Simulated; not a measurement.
# PtSO (1T monolayer (Janus) type, one sheet): testing the settings of Wannier runs

Aim: run 3 Wannier inputs for PtSO (1T monolayer (Janus) type, one sheet) as typed, and read from each log whether it ends well.

Computed with an electronic-structure code (plane waves, PAW; the settings change from run to run, as each input shows, unless a step's input says otherwise).

### 1 The starting structure

It takes space group P3m1 (No. 156, trigonal). Conventional cell: a = 3.343 Å, b = 3.343 Å, c = 29.108 Å, α = 90.00°, β = 90.00°, γ = 120.00°. Pt (site symmetry 3m) is surrounded by 3 O at 2.16 Å and 3 S at 2.27 Å. O (site symmetry 3m) is surrounded by 3 Pt at 2.16 Å. S (site symmetry 3m) has 3 Pt at 2.27 Å as nearest neighbours.

Structure file:

```cif
data_structure
_symmetry_space_group_name_H-M 'P 1'
_symmetry_Int_Tables_number 1
_cell_length_a 3.3429
_cell_length_b 3.3429
_cell_length_c 29.1078
_cell_angle_alpha 90.000
_cell_angle_beta 90.000
_cell_angle_gamma 120.000
_cell_volume 281.70
loop_
_atom_site_label
_atom_site_type_symbol
_atom_site_fract_x
_atom_site_fract_y
_atom_site_fract_z
_atom_site_occupancy
Pt1 Pt 0.00000 0.00000 0.31190 1
O1 O 0.33333 0.66667 0.34504 1
S1 S 0.66667 0.33333 0.27064 1
```

Cell and atoms come from an earlier r2SCAN relaxation. The cell holds one sheet and vacuum, and is periodic in the plane alone; ε, where given, is a mean over the whole height of the cell, so ε₂ and ε₁ − 1 scale inversely with that height and aren't the sheet's own values. No run includes spin-orbit coupling, which matters for Pt.

### 2 Input 1

The input, input.yaml:

```yaml
crystal:
  lattice:
    - [3.3429149168, 0.0, 0.0]
    - [-1.6714574584, 2.8950492407, 0.0]
    - [0.0, 0.0, 29.1078253048]
  atoms:
    - { symbol: Pt, position: [0.0, 0.0, 0.3119033094] }
    - { symbol: O, position: [0.3333333333, 0.6666666667, 0.3450409456] }
    - { symbol: S, position: [0.6666666667, 0.3333333333, 0.2706413587] }
  periodic: [true, true, false]
kpoints:
  mp_grid: { grid: [9, 9, 1] }
  band_path:
    path:
      - [0, 0, 0]
      - [0.5, 0, 0]
      - [0.3333333333333, 0.3333333333333, 0]
      - [0, 0, 0]
    npoints: 10
hamiltonian:
  xc: pbe
scf:
  occupations: { method: fixed }
  n_extra_bands: 11
output:
  forces: false
  stress: false
  eigenvalues: true
  wannier:
    kmesh: [3, 3, 1]
    projections:
      - { species: Pt, l: d, shell: 5 }
      - { species: O, l: p, shell: 2 }
      - { species: S, l: p, shell: 3 }
    minimise: true
    write_hr: true
    conv_tol: 1.0e-08
    max_iter: 1000
    disentanglement: { window: [-16.63, 3.67], frozen_window: [-12.63, -4.33] }
```

Output:

```text
scf.n_extra_bands = 11 over 15 filled bands (N_el = 30.0): the run solves 26 bands
Engine: dft, x86_64-unknown-linux-gnu
Pseudopotentials: kind: paw
Pseudopotential: Pt, paw, valence charge 18, recommended cutoff 420 eV (normal), Pt.paw
Pseudopotential: O, paw, valence charge 6, recommended cutoff 420 eV (normal), O.paw
Pseudopotential: S, paw, valence charge 6, recommended cutoff 420 eV (normal), S.paw
Functional definition: PBE
  parameter kappa = 0.804
  parameter beta = 0.06672455060314922
  exchange = pbe_x(kappa = kappa, mu = beta*pi^2/3)
  correlation = pbe_c(beta = beta)
Crystal: 3 atoms, lattice volume = 281.703 Å³
Basis set: ecut = 420 eV, 5581 PW (Γ)
Bands: 26, of which v1, the nominal top of the filled ones, is band 15 counted from 1 (14 counted from 0)
Symmetry: 6 space group operations
Space group: P3m1 (ITA 156), of the structure as read, at distance tolerance 6.6e-5 Å
k-points: 12 of 81 (time reversal used)
Non-local potential: Pt, projectors of the file, l = 0: 3, l = 1: 2, l = 2: 2, l = 3: 1
Non-local potential: O, projectors of the file, l = 0: 2, l = 1: 2, l = 2: 1
Non-local potential: S, projectors of the file, l = 0: 2, l = 1: 2, l = 2: 2
PAW form: soft (Blöchl's): semilocal exchange-correlation on the pseudo side does not see the compensation charge
PAW one-centre angular grid: Pt, 590 points (default); XC on 64 Gauss nodes
PAW one-centre angular grid: O, 110 points (default); XC on 64 Gauss nodes
PAW one-centre angular grid: S, 110 points (default); XC on 64 Gauss nodes
Initial density: superposition of atomic densities (neutral atoms: chi_scale 0, normalization atom), corrected by the library's trained network
Initial wavefunctions: pseudopotential atomic-orbital guess
Functional: x = pbe(κ = 0.804, μ = 0.2195149727645171), c = pbe(β = 0.06672455060314922)
SCF iter   1: F=—  HF=-13990.995976 eV  |F-HF|=—  |Δ(HF+E_count)|=         —  Δρ=2.34e-3  dr2=3.50e-2  ethr=1.77e-3  ⟨swp⟩=7.0  Hψ=1740  notcnv=0  defer=108
preconditioner: auto → none  [insulator: Δε(μ)=1.346 eV  Ē_g=13.502 eV  n_scr=16 (ndim 8)  ℏωp=10.4 eV  f_vac=0.809  ε∞_Penn≈1.6]
SCF iter   2: F=—  HF=-13991.027062 eV  |F-HF|=—  |Δ(HF+E_count)|=   3.11e-2  Δρ=5.85e-3  dr2=3.93e-1  ethr=1.17e-4  ⟨swp⟩=4.4  Hψ=715  notcnv=0  defer=108
SCF iter   3: F=—  HF=-13990.995969 eV  |F-HF|=—  |Δ(HF+E_count)|=   3.11e-2  Δρ=2.44e-3  dr2=4.33e-2  ethr=1.17e-4  ⟨swp⟩=4.8  Hψ=507  notcnv=0  defer=108
SCF iter   4: F=—  HF=-13990.992158 eV  |F-HF|=—  |Δ(HF+E_count)|=   3.81e-3  Δρ=6.84e-4  dr2=2.67e-3  ethr=1.17e-4  ⟨swp⟩=2.1  Hψ=485  notcnv=0  defer=108
SCF iter   5: F=—  HF=-13990.992239 eV  |F-HF|=—  |Δ(HF+E_count)|=   8.01e-5  Δρ=2.70e-4  dr2=1.35e-4  ethr=8.91e-6  ⟨swp⟩=3.4  Hψ=452  notcnv=0  defer=108
SCF iter   6: F=—  HF=-13990.992382 eV  |F-HF|=—  |Δ(HF+E_count)|=   1.44e-4  Δρ=9.82e-5  dr2=3.08e-5  ethr=4.49e-7  ⟨swp⟩=3.6  Hψ=539  notcnv=0  defer=108
SCF iter   7: F=—  HF=-13990.992664 eV  |F-HF|=—  |Δ(HF+E_count)|=   2.82e-4  Δρ=2.43e-5  dr2=1.44e-6  ethr=1.03e-7  ⟨swp⟩=2.7  Hψ=568  notcnv=0  defer=108
SCF iter   8: F=—  HF=-13990.992666 eV  |F-HF|=—  |Δ(HF+E_count)|=   1.67e-6  Δρ=1.13e-5  dr2=2.37e-7  ethr=4.80e-9  ⟨swp⟩=3.3  Hψ=535  notcnv=0  defer=108
SCF iter   9: F=-13990.992666 eV  HF=-13990.992666 eV  |F-HF|=6.88e-10  |Δ(HF+E_count)|=   6.76e-8  Δρ=2.06e-6  dr2=6.66e-9  ethr=3.33e-10  ⟨swp⟩=22.7  Hψ=3081  notcnv=0
SCF 1 converged in 9 iterations: F = -13990.992666 eV  dr2 = 6.66e-9
NSCF: frozen V_eff on 31 k-points, pencils in batches of 32, up to order 116
NSCF: frozen V_eff on 6 k-points
the Wannier pass solved 6 of the 9 points of its mesh, and has the states at the others by symmetry: states obtained by the crystal's operations at points that were solved too leave a residual of 4.11e-13 eV (read by the count's bands and the next), within 1.67e-5 eV
NSCF: frozen V_eff on 6 k-points
the Wannier pass solved 6 of the 9 points of its mesh, and has the states at the others by symmetry: states obtained by the crystal's operations at points that were solved too leave a residual of 1.08e-12 eV (read by the count's bands and the next), within 1.67e-5 eV
SCF converged after 9 iterations
Free energy (F): -13990.992666 eV
Harris-Foulkes:  -13990.992666 eV  (|F-HF|=6.88e-10)
Internal energy: -13990.992666 eV  (E = F + TS)
E sigma→0 (E₀):  -13990.992666 eV
Fermi energy:    -6.629022 eV
--- Per-component energies (eV) ---
  E_band       = -836.336819
  E_kinetic    = 916.361967
  E_local      = -55599.676203  (includes V_loc(G=0)·N_el)
  E_nonlocal   = 275.264246
  E_hartree    = 27191.088418
  E_xc         = -431.782107
  E_vxc        = -483.203557  (∫ρ·V_xc dr)
  E_paw        = -10210.843310  (= ΣΔE_a)
  E_vpaw       = -327.260371  (= ΣTr[D̂ρ^β])
  E_aug_tail   = 0.002453  (compensation charges beyond the density's cutoff)
  E_ewald      = 23868.591869
  E_smearing   = -0.000000  (= −TS)
  E_closure    = -0.000000  (closes the sum)
  Σ components = -13990.992666   (vs F -13990.992666, Δ=0.00e0)
--- Band table (eV; the first three rows and the last of 12) ---
  k-point 0: bands = ["-105.4841", "-59.7217", "-59.7217", "-59.5690", "-24.1844", "-20.5301", "-12.9848", "-12.9848", "-12.4731", "-9.6416", "-9.6416", "-8.2295", "-7.7131", "-7.7131", "-6.9942", "-3.2881", "-3.2881", "-2.0017 (-2.0018°)", "-0.9356", "-0.3779", "0.6484", "0.7671", "1.1512", "1.7253", "2.5271", "3.0846"]
  k-point 1: bands = ["-105.4840", "-59.7273", "-59.7231", "-59.5682", "-24.1068", "-20.5096", "-13.0062", "-12.8649", "-12.2302", "-10.0343", "-9.8489", "-8.3386", "-7.8262", "-7.5311", "-6.7212", "-3.9015", "-3.4538", "-1.6583 (-1.6585°)", "-0.6479", "-0.1179", "0.8946", "1.3070", "1.4235", "1.9430", "2.6980", "3.2048"]
  k-point 2: bands = ["-105.4836", "-59.7415", "-59.7266", "-59.5663", "-23.9242", "-20.4084", "-12.9086", "-12.5730", "-11.8739", "-10.8308", "-10.1359", "-8.6539", "-7.5943", "-7.3923", "-6.6577", "-4.8301", "-3.7111", "-0.8551 (-0.8556°)", "0.1176", "0.5065", "1.3185", "1.6298", "2.0067", "2.6081", "3.0447", "3.6865"]
  k-point 11: bands = ["-105.4828", "-59.7553", "-59.7550", "-59.5617", "-23.5981", "-19.7620", "-12.9988", "-12.4100", "-11.6937", "-10.6069", "-10.1951", "-9.7376", "-8.5150", "-7.6502", "-6.9788", "-5.3314", "-3.6296", "0.6554", "1.9000", "3.1586 (3.1586°)", "3.4880 (3.4881°)", "4.4693 (4.4685°)", "4.5850 (4.5835°)", "4.9715 (4.9002°?)", "5.0349", "5.0835"]
  ° read free of the cell's end (the report's vacuum.weakly_bound_levels)
  °? not known for the slab's own: over its row's bound_up_to_ev there, or no deeper under its free states than its continued_xc_part_ev in size
Wannier search: line search 1 of at most 1000: gauge-dependent spread (as the search counts it) 0.6247896 Å², largest recent change 1.5e-1 Å² and fall left 5.4e-5 Å² against conv_tol 1.0e-8 Å², 0 stops escaped
WARN: <dir> 18 periodic images of 18 elements of H(R) lie 4.88e-4 to 1.95e-3 Å beyond their element's nearest image, near the 9.77e-4 Å window within which an element is shared among its images; whether they share it moves the interpolated H(k) by 8.3e-2 eV (Frobenius norm, root mean square over the Brillouin zone); at the model's own mesh points H(k) does not change
```

Wall time 6 s (1 × NVIDIA H100 80GB HBM3 with 2 threads of AMD EPYC 7R13 (Zen 3), shared host); peak host memory 1.3 GiB.

The windows are typed on the program's own energy scale, on which the last band filled by count tops at -6.63 eV.

The head of wannier.spreads.toml:

```toml
omega_i_ang2 = 11.03946672564247
omega_d_ang2 = 0.0062192178438151835
omega_od_ang2 = 0.6154295776817857
omega_total_ang2 = 11.661115521168071
least_projectability = 0.6138808358572221
b_vectors_match_mmn = true
n_iter = 80
converged = true
rejected_fitted_steps = 1
dis_converged = true
dis_n_iter = 96
dis_n_moved = 0
dis_level_miss = 0.011795097738902617
```

The functions (centres in Å, on-site energies from the top of the filled bands):

| n | x | y | z | spread (Å²) | on-site (eV) | nearest atoms | distance (Å) |
| --- | --- | --- | --- | --- | --- | --- | --- |
| 1 | -0.012 | 0.007 | 9.049 | 0.924 | -2.662 | Pt1 | 0.03 |
| 2 | 0.013 | 0.010 | 9.049 | 0.933 | -2.578 | Pt1 | 0.03 |
| 3 | -0.002 | -0.016 | 9.049 | 0.933 | -2.577 | Pt1 | 0.03 |
| 4 | -0.015 | -0.029 | 9.017 | 1.094 | -1.573 | Pt1 | 0.07 |
| 5 | 0.017 | 0.027 | 9.017 | 1.094 | -1.573 | Pt1 | 0.07 |
| 6 | -0.002 | 1.931 | 10.077 | 0.756 | -1.538 | O2 | 0.03 |
| 7 | 0.020 | 1.956 | 9.976 | 0.836 | -2.483 | O2 | 0.07 |
| 8 | -0.017 | 1.903 | 9.976 | 0.836 | -2.483 | O2 | 0.07 |
| 9 | 1.669 | 0.961 | 7.760 | 1.526 | -2.430 | S3 | 0.12 |
| 10 | 1.676 | 0.958 | 7.905 | 1.365 | -2.650 | S3 | 0.03 |
| 11 | 1.670 | 0.978 | 7.905 | 1.366 | -2.646 | S3 | 0.03 |

Along the path each interpolated band stays within 0.14, 0.08, 0.16, 0.11, 0.08, 0.11, 0.15, 0.14, 0.13, 0.43, 0.36 eV of the nearest computed level, from the lowest band up; bands outside the frozen window needn't match, and between the mesh's points a coarse mesh lets the others stray too.

### 3 Input 2

input.yaml, as its differences from that of step 2:

```diff
@@ -23,3 +23,3 @@
   occupations: { method: fixed }
-  n_extra_bands: 11
+  n_extra_bands: 6
 output:
@@ -29,7 +29,4 @@
   wannier:
-    kmesh: [3, 3, 1]
-    projections:
-      - { species: Pt, l: d, shell: 5 }
-      - { species: O, l: p, shell: 2 }
-      - { species: S, l: p, shell: 3 }
+    kmesh: [6, 6, 1]
+    projections: [{ species: O, l: p, shell: 2 }, { species: S, l: p, shell: 3 }]
     minimise: true
@@ -38,2 +35,5 @@
     max_iter: 1000
-    disentanglement: { window: [-16.63, 3.67], frozen_window: [-12.63, -4.33] }
+  write_density: true
+  write_potential: true
+  elf: true
+  volumetric_format: npy
```

Output:

```text
scf.n_extra_bands = 6 over 15 filled bands (N_el = 30.0): the run solves 21 bands
[... 10 set-up lines as earlier in the session ...]
Crystal: 3 atoms, lattice volume = 281.703 Å³
Basis set: ecut = 420 eV, 5581 PW (Γ)
Bands: 21, of which v1, the nominal top of the filled ones, is band 15 counted from 1 (14 counted from 0)
[... 2 set-up lines as earlier in the session ...]
k-points: 12 of 81 (time reversal used)
[... 10 set-up lines as earlier in the session ...]
SCF iter   1: F=—  HF=-13990.996147 eV  |F-HF|=—  |Δ(HF+E_count)|=         —  Δρ=2.34e-3  dr2=3.49e-2  ethr=1.77e-3  ⟨swp⟩=7.0  Hψ=1566  notcnv=0  defer=48
preconditioner: auto → none  [insulator: Δε(μ)=1.346 eV  Ē_g=11.554 eV  n_scr=16 (ndim 8)  ℏωp=10.4 eV  f_vac=0.809  ε∞_Penn≈1.8]
SCF iter   2: F=—  HF=-13991.026680 eV  |F-HF|=—  |Δ(HF+E_count)|=   3.05e-2  Δρ=5.81e-3  dr2=3.88e-1  ethr=1.16e-4  ⟨swp⟩=4.6  Hψ=658  notcnv=0  defer=48
SCF iter   3: F=—  HF=-13990.996100 eV  |F-HF|=—  |Δ(HF+E_count)|=   3.06e-2  Δρ=2.45e-3  dr2=4.42e-2  ethr=1.16e-4  ⟨swp⟩=4.6  Hψ=490  notcnv=0  defer=48
SCF iter   4: F=—  HF=-13990.992190 eV  |F-HF|=—  |Δ(HF+E_count)|=   3.91e-3  Δρ=6.84e-4  dr2=2.72e-3  ethr=1.16e-4  ⟨swp⟩=2.3  Hψ=423  notcnv=0  defer=48
SCF iter   5: F=—  HF=-13990.992245 eV  |F-HF|=—  |Δ(HF+E_count)|=   5.52e-5  Δρ=2.65e-4  dr2=1.26e-4  ethr=9.05e-6  ⟨swp⟩=3.8  Hψ=476  notcnv=0  defer=48
SCF iter   6: F=—  HF=-13990.992384 eV  |F-HF|=—  |Δ(HF+E_count)|=   1.39e-4  Δρ=8.83e-5  dr2=2.32e-5  ethr=4.21e-7  ⟨swp⟩=3.8  Hψ=547  notcnv=0  defer=48
SCF iter   7: F=—  HF=-13990.992665 eV  |F-HF|=—  |Δ(HF+E_count)|=   2.80e-4  Δρ=2.36e-5  dr2=1.34e-6  ethr=7.72e-8  ⟨swp⟩=2.9  Hψ=435  notcnv=0  defer=48
SCF iter   8: F=—  HF=-13990.992666 eV  |F-HF|=—  |Δ(HF+E_count)|=   1.39e-6  Δρ=8.98e-6  dr2=1.30e-7  ethr=4.47e-9  ⟨swp⟩=3.4  Hψ=532  notcnv=0  defer=48
SCF iter   9: F=-13990.992666 eV  HF=-13990.992666 eV  |F-HF|=1.69e-9  |Δ(HF+E_count)|=   7.56e-8  Δρ=1.90e-6  dr2=7.62e-9  ethr=3.33e-10  ⟨swp⟩=20.0  Hψ=1789  notcnv=0
SCF 1 converged in 9 iterations: F = -13990.992666 eV  dr2 = 7.62e-9
NSCF: frozen V_eff on 31 k-points, pencils in batches of 32, up to order 96
NSCF: frozen V_eff on 10 k-points, pencils in batches of 32, up to order 84
the Wannier pass solved 10 of the 36 points of its mesh, and has the states at the others by symmetry: states obtained by the crystal's operations at points that were solved too leave a residual of 2.77e-13 eV (read by the count's bands and the next), within 8.33e-6 eV
WARN: The output density's exchange-correlation potential varies sharply where the density is thin. Do not read a vacuum level from v_tot or v_xc, or from such a field of the output density. On a cell that repeats whose density bears no net charge and no dipole along the vacuum's axis use v_es (v_loc + v_h of the components); under efield.dipole_correction with no amplitude use v_es + v_field, which holds any external_charges[].barrier, or the levels of the report's work_function block, which leave it out; under a non-zero efield.amplitude the vacuum is tilted and has no level; on a cell that repeats and bears such a dipole with no correction it is tilted too, and efield.dipole_correction with no amplitude gives each side of its ramp a level where efield: is served; in a cell that repeats whose density bears a net charge (total_charge, or a fill off its count) it is curved and has none; of a slab under crystal.periodic whose density bears no net charge use v_es, which has a level on each side, short of where the two are joined; of another it falls or rises all the way out and has none; of a slab beside external_charges read slab_vacuum_level instead, which it has where they leave it neutral. The grid or the basis barely resolves most such structure, and the values can differ between equally converged runs; as a rule a tighter scf.convergence.dr2_threshold does not remove it. Where the density itself ripples (under the LDA too) a higher basis.ecutwfc lessens it. The files hold the spikes' plane waves up to the density's cutoff. Files: v_tot_of_output_density and the like, and their columns of v_z.tsv (output.write_potential); v_xc_of_output_density and the like, and their columns of v_comp_z.tsv (output.write_potential_components). Measured: with its Gaussian average of σ = 0.25 Å subtracted twice, the exchange-correlation potential is over 0.1 eV at 1852 of the grid points where the equally averaged density (valence and model cores) is under 1e-3 e/Å³, and 2.02 eV at the most among them, at an averaged density of 7.3e-4 e/Å³. The input density's (outcome.potential() and, of a run that writes arrays, v_tot and v_xc) is over 0.1 eV, so measured, at 1856 points of its own thin density, 2.02 eV at the most. See output.write_potential in the manual, Limitations
SCF converged after 9 iterations
Free energy (F): -13990.992666 eV
Harris-Foulkes:  -13990.992666 eV  (|F-HF|=1.69e-9)
Internal energy: -13990.992666 eV  (E = F + TS)
E sigma→0 (E₀):  -13990.992666 eV
Fermi energy:    -6.629024 eV
--- Per-component energies (eV) ---
  E_band       = -836.336476
  E_kinetic    = 916.361862
  E_local      = -55599.674427  (includes V_loc(G=0)·N_el)
  E_nonlocal   = 275.264028
  E_hartree    = 27191.086841
  E_xc         = -431.782107
  E_vxc        = -483.203556  (∫ρ·V_xc dr)
  E_paw        = -10210.843185  (= ΣΔE_a)
  E_vpaw       = -327.260253  (= ΣTr[D̂ρ^β])
  E_aug_tail   = 0.002453  (compensation charges beyond the density's cutoff)
  E_ewald      = 23868.591869
  E_smearing   = -0.000000  (= −TS)
  E_closure    = -0.000000  (closes the sum)
  Σ components = -13990.992666   (vs F -13990.992666, Δ=0.00e0)
--- Band table (eV; the first three rows and the last of 12) ---
  k-point 0: bands = ["-105.4841", "-59.7217", "-59.7217", "-59.5689", "-24.1844", "-20.5301", "-12.9847", "-12.9847", "-12.4731", "-9.6415", "-9.6415", "-8.2295", "-7.7131", "-7.7131", "-6.9942", "-3.2881", "-3.2881", "-2.0017 (-2.0018°)", "-0.9356", "-0.3779", "0.6484"]
  k-point 1: bands = ["-105.4840", "-59.7273", "-59.7231", "-59.5682", "-24.1068", "-20.5096", "-13.0062", "-12.8649", "-12.2302", "-10.0343", "-9.8489", "-8.3386", "-7.8262", "-7.5311", "-6.7212", "-3.9015", "-3.4538", "-1.6583 (-1.6585°)", "-0.6479", "-0.1179", "0.8946"]
  k-point 2: bands = ["-105.4836", "-59.7414", "-59.7266", "-59.5663", "-23.9242", "-20.4084", "-12.9086", "-12.5730", "-11.8739", "-10.8308", "-10.1359", "-8.6539", "-7.5943", "-7.3923", "-6.6577", "-4.8301", "-3.7111", "-0.8551 (-0.8556°)", "0.1176", "0.5065", "1.3185"]
  k-point 11: bands = ["-105.4827", "-59.7553", "-59.7550", "-59.5617", "-23.5981", "-19.7620", "-12.9988", "-12.4100", "-11.6937", "-10.6068", "-10.1951", "-9.7376", "-8.5150", "-7.6502", "-6.9788", "-5.3314", "-3.6296", "0.6554", "1.9000", "3.1586", "3.4881"]
  ° read free of the cell's end (the report's vacuum.weakly_bound_levels)
Wannier search: line search 1 of at most 1000: gauge-dependent spread (as the search counts it) 0.9312968 Å², largest recent change 1.2e-1 Å² and fall left 8.1e-4 Å² against conv_tol 1.0e-8 Å², 0 stops escaped
```

Wall time 4.5 s (1 × NVIDIA H100 80GB HBM3 with 2 threads of AMD EPYC 7R13 (Zen 3), shared host); peak host memory 1.3 GiB.

wannier.win names the bands that the functions span: combinations of 7-15 (counted from 1; 15 are filled). Combinations are drawn from entangled bands, so such a model needn't follow any one band.

The head of wannier.spreads.toml:

```toml
omega_i_ang2 = 13.002669421671186
omega_d_ang2 = 0.04703699418823674
omega_od_ang2 = 0.6749138185570066
omega_total_ang2 = 13.72462023441643
least_projectability = 0.5139274773058854
b_vectors_match_mmn = true
n_iter = 25
converged = true
rejected_fitted_steps = 0
```

The functions (centres in Å, on-site energies from the top of the filled bands):

| n | x | y | z | spread (Å²) | on-site (eV) | nearest atoms | distance (Å) |
| --- | --- | --- | --- | --- | --- | --- | --- |
| 1 | -0.241 | 2.069 | 9.857 | 1.972 | -3.101 | O2 | 0.33 |
| 2 | 0.241 | 2.069 | 9.857 | 1.972 | -3.101 | O2 | 0.33 |
| 3 | 0.000 | 1.652 | 9.857 | 1.972 | -3.101 | O2 | 0.33 |
| 4 | 1.967 | 0.795 | 8.188 | 2.603 | -4.571 | S3 | 0.46 |
| 5 | 1.376 | 0.795 | 8.188 | 2.603 | -4.571 | S3 | 0.46 |
| 6 | 1.671 | 1.306 | 8.188 | 2.603 | -4.571 | S3 | 0.46 |

Along the path each interpolated band stays within 0.33, 0.20, 1.37, 0.62, 0.61, 0.36 eV of the nearest computed level, from the lowest band up.

Misses of an eV or more mean that the model does not follow those bands.

(Continued in part 2 of 2.)
